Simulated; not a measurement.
# LuSc3F: what a guessed cell relaxes into, part 4 of 4

Where does this trial cell of LuSc3F go when cell and atoms are let free?

DFT PBE, scalar-relativistic, plane waves, PAW. The steps go on from the part before.

## (6) Variant: ecutwfc 600 eV, eigensolver.kind davidson

The input, input.yaml:

```yaml
crystal:
  lattice:
    - [6.3800369262, 0.0, 0.0]
    - [-3.1900184631, 5.5252740552, 0.0]
    - [0.0, 0.0, 4.0197926117]
  atoms:
    - { symbol: Lu, position: [0.0, 0.0, 0.0] }
    - { symbol: Sc, position: [0.5, 0.0, 0.5], spin: 0.63 }
    - { symbol: Sc, position: [0.0, 0.5, 0.5], spin: 0.63 }
    - { symbol: Sc, position: [0.5, 0.5, 0.5], spin: 0.63 }
    - { symbol: F, position: [0.0, 0.0, 0.5] }
basis:
  ecutwfc: "600 eV"
kpoints:
  mp_grid: { grid: [6, 6, 10] }
hamiltonian:
  xc: pbe
scf:
  occupations: { method: gaussian, width: 0.1 }
  eigensolver: { kind: davidson }
output:
  forces: true
  eigenvalues: true
  stress: true
magnetization:
  spin_polarized: true
```

Command:

```bash
dft run input.yaml --threads 1 --pin off --max-ram 2560MiB --backend cpu --events-out ev --progress --plain --runs-dir out
```

Log:

```text
Warning: RAYON_NUM_THREADS=1 ignored (pool sized by the plan → 1); use --threads N
Engine: dft, x86_64-unknown-linux-gnu
Pseudopotentials: kind: paw
Pseudopotential: Lu, paw, valence charge 25, recommended cutoff 420 eV (normal), Lu.paw
Pseudopotential: Sc, paw, valence charge 11, recommended cutoff 420 eV (normal), Sc.paw
Pseudopotential: F, paw, valence charge 7, recommended cutoff 420 eV (normal), F.paw
Functional definition: PBE
  parameter kappa = 0.804
  parameter beta = 0.06672455060314922
  exchange = pbe_x(kappa = kappa, mu = beta*pi^2/3)
  correlation = pbe_c(beta = beta)
Crystal: 5 atoms, lattice volume = 141.704 Å³
Basis set: ecut = 600 eV, 4727 PW (Γ), exchange–correlation on 108×108×72 points (8 copies of the dense FFT grid, shifted against one another)
Bands: 41, of which v1, the nominal top of the filled ones, is band 33 counted from 1 (32 counted from 0)
Symmetry: 24 space group operations
Space group: P6/mmm (ITA 191), of the structure as read, at distance tolerance 5.2e-5 Å
Magnetic group: BNS 191.233 (UNI 1463), of the structure as read, at distance tolerance 5.2e-5 Å
k-points: 42 of 360
Non-local potential: Lu, projectors of the file, l = 0: 3, l = 1: 2, l = 2: 2, l = 3: 3
Non-local potential: Sc, projectors of the file, l = 0: 3, l = 1: 2, l = 2: 3, l = 3: 1
Non-local potential: F, projectors of the file, l = 0: 2, l = 1: 2, l = 2: 1
PAW form: soft (Blöchl's): semilocal exchange-correlation on the pseudo side does not see the compensation charge
PAW one-centre angular grid: Lu, 590 points (default); XC on 64 Gauss nodes
PAW one-centre angular grid: Sc, 590 points (default); XC on 64 Gauss nodes
PAW one-centre angular grid: F, 110 points (default); XC on 64 Gauss nodes
Initial density: superposition of atomic densities (chi_scale 0.1, normalization cell, long waves kept (reshape's long-wave potential 0.19 eV rms))
Starting moments: Σ|m| = 1.89 μB on 3 of 5 sites
Initial wavefunctions: pseudopotential atomic-orbital guess
Functional: x = pbe(κ = 0.804, μ = 0.2195149727645171), c = pbe(β = 0.06672455060314922)
SCF iter   1: F=—  HF=-21966.753317 eV  |F-HF|=—  |Δ(HF+E_count)|=         —  Δρ=1.82e-1 (↑1.82e-1 ↓1.81e-1)  dr2=2.93e2  dr2_m=5.38e-2  M=1.125 μB ∫|m|=1.482 μB  β_m=0.30  ethr=1.00e-1  ⟨swp⟩=3.9  Hψ=8721  notcnv=0
Mixer restart at iter 1: flushing history
preconditioner: auto → Kerker (q_TF=auto, 2.396 Å⁻¹)  [metal: Δε(μ)=0.006 eV  Ē_g=5.937 eV  σ=0.100 eV  W_gap=0.03  n_scr=32 (ndim 8)  ℏωp=17.9 eV  f_vac=0.000  D(μ)=9.53/eV (n_scr^D=112)]
spin=Collinear: Kerker preconditioning applied to the charge; magnetization (m = ρ↑ − ρ↓) channel mixes plain (no charge-response kernel on spin).
SCF iter   2: F=—  HF=-21948.408558 eV  |F-HF|=—  |Δ(HF+E_count)|=    1.83e1  Δρ=3.37e-2 (↑3.27e-2 ↓3.37e-2)  dr2=9.42e0  dr2_m=9.29e-2  M=1.056 μB ∫|m|=1.093 μB  β_m=0.30  ethr=1.00e-1  ⟨swp⟩=4.7  Hψ=8440  notcnv=0
SCF iter   3: F=—  HF=-21948.209612 eV  |F-HF|=—  |Δ(HF+E_count)|=   1.99e-1  Δρ=2.37e-2 (↑2.37e-2 ↓2.31e-2)  dr2=6.20e0  dr2_m=4.36e-2  M=1.157 μB ∫|m|=1.160 μB  β_m=0.65  ethr=1.45e-2  ⟨swp⟩=4.9  Hψ=8041  notcnv=0  defer=7
SCF iter   4: F=—  HF=-21947.125445 eV  |F-HF|=—  |Δ(HF+E_count)|=    1.08e0  Δρ=1.97e-2 (↑1.97e-2 ↓1.83e-2)  dr2=2.34e0  dr2_m=1.07e-2  M=1.660 μB ∫|m|=1.661 μB  β_m=0.67  ethr=9.54e-3  ⟨swp⟩=5.2  Hψ=8958  notcnv=0  defer=2
SCF iter   5: F=—  HF=-21946.791585 eV  |F-HF|=—  |Δ(HF+E_count)|=   3.34e-1  Δρ=7.95e-3 (↑7.95e-3 ↓6.58e-3)  dr2=6.46e-1  dr2_m=1.07e-2  M=1.967 μB ∫|m|=1.968 μB  β_m=0.53  ethr=3.60e-3  ⟨swp⟩=4.8  Hψ=8223  notcnv=0  defer=10
SCF iter   6: F=—  HF=-21946.621797 eV  |F-HF|=—  |Δ(HF+E_count)|=   1.70e-1  Δρ=5.61e-3 (↑5.61e-3 ↓4.10e-3)  dr2=2.22e-1  dr2_m=1.14e-2  M=2.189 μB ∫|m|=2.190 μB  β_m=0.76  ethr=9.93e-4  ⟨swp⟩=6.1  Hψ=9061  notcnv=0  defer=37
SCF iter   7: F=—  HF=-21946.585592 eV  |F-HF|=—  |Δ(HF+E_count)|=   3.62e-2  Δρ=3.76e-3 (↑3.76e-3 ↓3.36e-3)  dr2=4.77e-2  dr2_m=6.66e-3  M=2.722 μB ∫|m|=2.723 μB  β_m=0.86  ethr=3.42e-4  ⟨swp⟩=6.4  Hψ=9419  notcnv=0  defer=31
iter 8 solved again at ethr=6.82e-6 eV; its pass at ethr=7.34e-5 eV (dr2=4.43e-3 eV) is discarded
SCF iter   8: F=—  HF=-21946.588142 eV  |F-HF|=—  |Δ(HF+E_count)|=   2.55e-3  Δρ=1.67e-3 (↑1.67e-3 ↓1.18e-3)  dr2=4.31e-3  dr2_m=2.32e-3  M=3.076 μB ∫|m|=3.077 μB  β_m=0.93  ethr=6.82e-6  ⟨swp⟩=4.9  Hψ=15152  notcnv=1  defer=15
SCF iter   9: F=—  HF=-21946.593294 eV  |F-HF|=—  |Δ(HF+E_count)|=   5.15e-3  Δρ=3.50e-4 (↑3.50e-4 ↓3.12e-4)  dr2=3.98e-4  dr2_m=5.39e-5  M=3.352 μB ∫|m|=3.354 μB  β_m=0.96  ethr=6.64e-6  ⟨swp⟩=5.9  Hψ=10230  notcnv=0  defer=7
SCF iter  10: F=—  HF=-21946.593686 eV  |F-HF|=—  |Δ(HF+E_count)|=   3.92e-4  Δρ=2.65e-4 (↑2.65e-4 ↓1.95e-4)  dr2=4.25e-5  dr2_m=6.16e-5  M=3.376 μB ∫|m|=3.378 μB  β_m=0.98  ethr=6.13e-7  ⟨swp⟩=5.9  Hψ=8799  notcnv=0  defer=4
SCF iter  11: F=—  HF=-21946.593894 eV  |F-HF|=—  |Δ(HF+E_count)|=   2.09e-4  Δρ=8.51e-5 (↑8.51e-5 ↓5.83e-5)  dr2=1.28e-5  dr2_m=4.99e-6  M=3.411 μB ∫|m|=3.413 μB  β_m=0.99  ethr=6.54e-8  ⟨swp⟩=6.2  Hψ=11088  notcnv=0  defer=3
SCF iter  12: F=—  HF=-21946.593903 eV  |F-HF|=—  |Δ(HF+E_count)|=   8.82e-6  Δρ=1.14e-5 (↑9.52e-6 ↓1.14e-5)  dr2=3.79e-7  dr2_m=4.99e-8  M=3.418 μB ∫|m|=3.420 μB  β_m=0.97  ethr=1.97e-8  ⟨swp⟩=5.5  Hψ=7927  notcnv=0  defer=3
SCF iter  13: F=—  HF=-21946.593904 eV  |F-HF|=—  |Δ(HF+E_count)|=   7.56e-7  Δρ=7.38e-6 (↑5.79e-6 ↓7.38e-6)  dr2=1.12e-7  dr2_m=2.74e-8  M=3.418 μB ∫|m|=3.420 μB  β_m=0.98  ethr=5.83e-10  ⟨swp⟩=5.8  Hψ=11166  notcnv=0  defer=1
SCF iter  14: F=—  HF=-21946.593904 eV  |F-HF|=—  |Δ(HF+E_count)|=   1.19e-7  Δρ=4.71e-6 (↑4.71e-6 ↓4.50e-6)  dr2=4.98e-8  dr2_m=1.54e-8  M=3.419 μB ∫|m|=3.421 μB  β_m=0.99  ethr=1.72e-10  ⟨swp⟩=5.6  Hψ=10169  notcnv=0  defer=2
SCF iter  15: F=—  HF=-21946.593904 eV  |F-HF|=—  |Δ(HF+E_count)|=   1.06e-7  Δρ=2.04e-6 (↑2.04e-6 ↓1.96e-6)  dr2=2.43e-8  dr2_m=5.97e-10  M=3.419 μB ∫|m|=3.421 μB  β_m=0.96  ethr=7.66e-11  ⟨swp⟩=5.7  Hψ=10108  notcnv=0  defer=4
SCF iter  16: F=-21946.593904 eV  HF=-21946.593904 eV  |F-HF|=3.38e-10  |Δ(HF+E_count)|=   1.90e-9  Δρ=7.42e-7 (↑7.42e-7 ↓7.12e-7)  dr2=1.33e-9  dr2_m=5.24e-10  M=3.419 μB ∫|m|=3.421 μB  ethr=3.73e-11  ⟨swp⟩=4.6  Hψ=8251  notcnv=0  defer=4
SCF 1 converged in 16 iterations: F = -21946.593904 eV  dr2 = 1.33e-9
  Residual-converged pass: ⟨swp⟩=3.0  Hψ=5945  notcnv=0  max |occ|·‖R‖ = 6.7e-6 eV (tolerance 6.7e-6 eV)  dr2=1.08e-9  dr2_m=4.97e-10  dr2_onsite=3.34e-9  max |Δocc| = 1.7e-8
the search or the solves at the SCF's close seem to have found levels that the self-consistency loop had missed (the run counts 2). By its estimate they hold under 1e-12 electrons; where the run keeps them, the occupations were computed again with them
SCF converged after 16 iterations
Magnetization: 3.4189 μB (34.2095 up, 30.7905 down)
Absolute magnetization: 3.4207 μB (∫|ρ↑−ρ↓|, with the PAW one-centre terms)
Spin contamination: 0.0182 ħ² per cell (⟨S²⟩ above its minimum at these occupations)
Per-site moments (μB) at R_I (Å): [(0.033181487332179155, 0.829082226163125), (0.6822785807490396, 1.315882616032086), (0.6822785807490392, 1.315882616032086), (0.6822785807490395, 1.315882616032086), (0.02895209759238382, 0.829082226163125)]
Free energy (F): -21946.593904 eV
Harris-Foulkes:  -21946.593904 eV  (|F-HF|=3.38e-10)
Internal energy: -21946.565327 eV  (E = F + TS)
E sigma→0 (E₀):  -21946.579615 eV
Entropy (-TS):   -0.028577 eV (-5.715 meV/atom)
Fermi energy:    7.902045 eV
--- Per-component energies (eV) ---
  E_band       = -784.016578
  E_kinetic    = 1400.109752
  E_local      = -12448.464308  (includes V_loc(G=0)·N_el)
  E_nonlocal   = 905.357441
  E_hartree    = 5082.140032
  E_xc         = -605.550249
  E_vxc        = -740.789188  (∫ρ·V_xc dr)
  E_paw        = -10443.179038  (= ΣΔE_a)
  E_vpaw       = -64.512329  (= ΣTr[D̂ρ^β])
  E_aug_tail   = 0.000449  (compensation charges beyond the density's cutoff)
  E_ewald      = -5836.979406
  E_smearing   = -0.028577  (= −TS)
  E_closure    = -0.000000  (closes the sum)
  Σ components = -21946.593904   (vs F -21946.593904, Δ=0.00e0)
--- Forces (eV/Å), atoms counted from 1 ---
  atom   1  Lu     0.00000000     0.00000000     0.00000000
  atom   2  Sc    -0.00000000     0.00000000     0.00000000
  atom   3  Sc     0.00000000     0.00000000     0.00000000
  atom   4  Sc     0.00000000     0.00000000     0.00000000
  atom   5  F     -0.00000000     0.00000000     0.00000000
  max |Σ_I F_I| component: 1.47e-29 eV/Å
--- Stress (GPa, compression-positive) ---
        0.021230       0.000000       0.000000
        0.000000       0.021230       0.000000
        0.000000       0.000000       0.028611
  P = ⅓ Tr σ = 0.0237 GPa (0.237 kbar)
--- Band table (eV; the first three rows and the last of 84) ---
  k-point 0 ↑: bands = ["-49.2697", "-42.4009", "-42.3619", "-42.3619", "-21.1550", "-21.1550", "-21.1241", "-21.0177", "-21.0002", "-20.9786", "-20.9786", "-20.8019", "-20.8019", "-20.3655", "-19.9289", "-19.9289", "-19.3136", "-0.5153", "-0.5153", "-0.2439", "2.0806", "2.0813", "2.1003", "2.1003", "2.2943", "2.2943", "2.6855", "3.1504", "6.2562", "6.2562", "6.6207", "7.7096", "8.1187", "8.1187", "8.2096", "8.2591", "8.2591", "8.3908", "8.7022", "8.7022", "9.5465"]
  k-point 1 ↑: bands = ["-49.2693", "-42.4008", "-42.3618", "-42.3618", "-21.1545", "-21.1545", "-21.1239", "-21.0206", "-21.0001", "-20.9805", "-20.9805", "-20.8018", "-20.8018", "-20.7371", "-19.9279", "-19.9279", "-18.8624", "-0.5409", "-0.5409", "-0.4350", "2.0807", "2.0812", "2.0996", "2.0996", "2.2749", "2.2749", "2.5972", "3.2506", "6.3291", "6.3291", "6.6345", "7.6960", "7.8983", "7.9767", "7.9767", "8.2992", "8.2992", "8.7320", "8.8602", "8.8602", "9.5711"]
  k-point 2 ↑: bands = ["-49.2683", "-42.4005", "-42.3616", "-42.3616", "-21.2801", "-21.1533", "-21.1533", "-21.1232", "-21.0235", "-20.9997", "-20.9854", "-20.9854", "-20.8015", "-20.8015", "-19.9254", "-19.9254", "-18.1076", "-0.9572", "-0.6080", "-0.6080", "2.0808", "2.0812", "2.0977", "2.0977", "2.2279", "2.2279", "2.4209", "3.5426", "6.5315", "6.5315", "6.6415", "7.5679", "7.6233", "7.7339", "7.7339", "8.4093", "8.4093", "9.1453", "9.1543", "9.1543", "9.6420"]
  k-point 41 ↓: bands = ["-49.2280", "-41.8705", "-41.8705", "-41.8518", "-22.0455", "-20.6031", "-20.6031", "-20.5814", "-20.5290", "-20.4949", "-20.4949", "-20.3962", "-20.3962", "-20.2720", "-19.8585", "-19.8585", "-16.6407", "-2.3727", "-0.7418", "-0.7418", "2.0986", "2.1005", "2.1082", "2.1082", "2.1325", "2.1325", "2.1847", "6.3564", "7.2007", "7.2007", "7.4892", "7.4892", "8.3292", "8.3292", "8.6714", "8.8520", "8.8976", "8.8976", "9.9714", "9.9714", "10.1959"]
```

Run time: 3.8 min. Hardware: 1 thread of Intel Xeon at 2.50GHz (Skylake/Cascade Lake), shared host; peak memory 0.86 GiB.

| run | ending | energy change | pressure (GPa) | gap (eV) | abs. moment (μB) | force (eV/Å) | cycles | time |
| --- | --- | --- | --- | --- | --- | --- | --- | --- |
| step 5 | converged | 0 | 0.0 | 0.00 | 3.42 | 0.00 | - | 6.1 min |
| variant | converged | -2.1 meV/atom | 0.0 | 0.00 | 3.42 | 0.00 | 16 | 3.8 min |

Changing the cutoff and solver moves the energy by -2.1 meV/atom. More plane waves (600 against 420 eV) lower the energy, so the reference carries about that much basis error.

## (7) Outcome

What follows sums up all 4 parts. Changes of volume or cell count from the first structure of part 1.

| quantity | value |
| --- | --- |
| symmetry at the end (tolerance 0.05 Å) | space group P6/mmm (No. 191) |
| conventional cell | a = 6.380 Å, b = 6.380 Å, c = 4.020 Å, α = 90.00°, β = 90.00°, γ = 120.00° |
| volume | 28.34 Å³/atom |
| energy over the elements (uncorrected; H, N, O, F and Cl as molecules) | -0.22 eV/atom |
| gap on the mesh | none (metal) |
| total moment | 3.42 μB/cell |

**Reading.** The symmetry goes from space group P-62m (No. 189) to space group P6/mmm (No. 191), and the volume per atom grows by 32.9 % from the first guess. A negative formation energy is needed for stability but isn't enough; other structures and compounds were not set against it here. No finished test with a distortion of lower symmetry is shown, so the end may be a saddle point. Spin-orbit coupling is left out for Lu. Other magnetic orders were not searched.
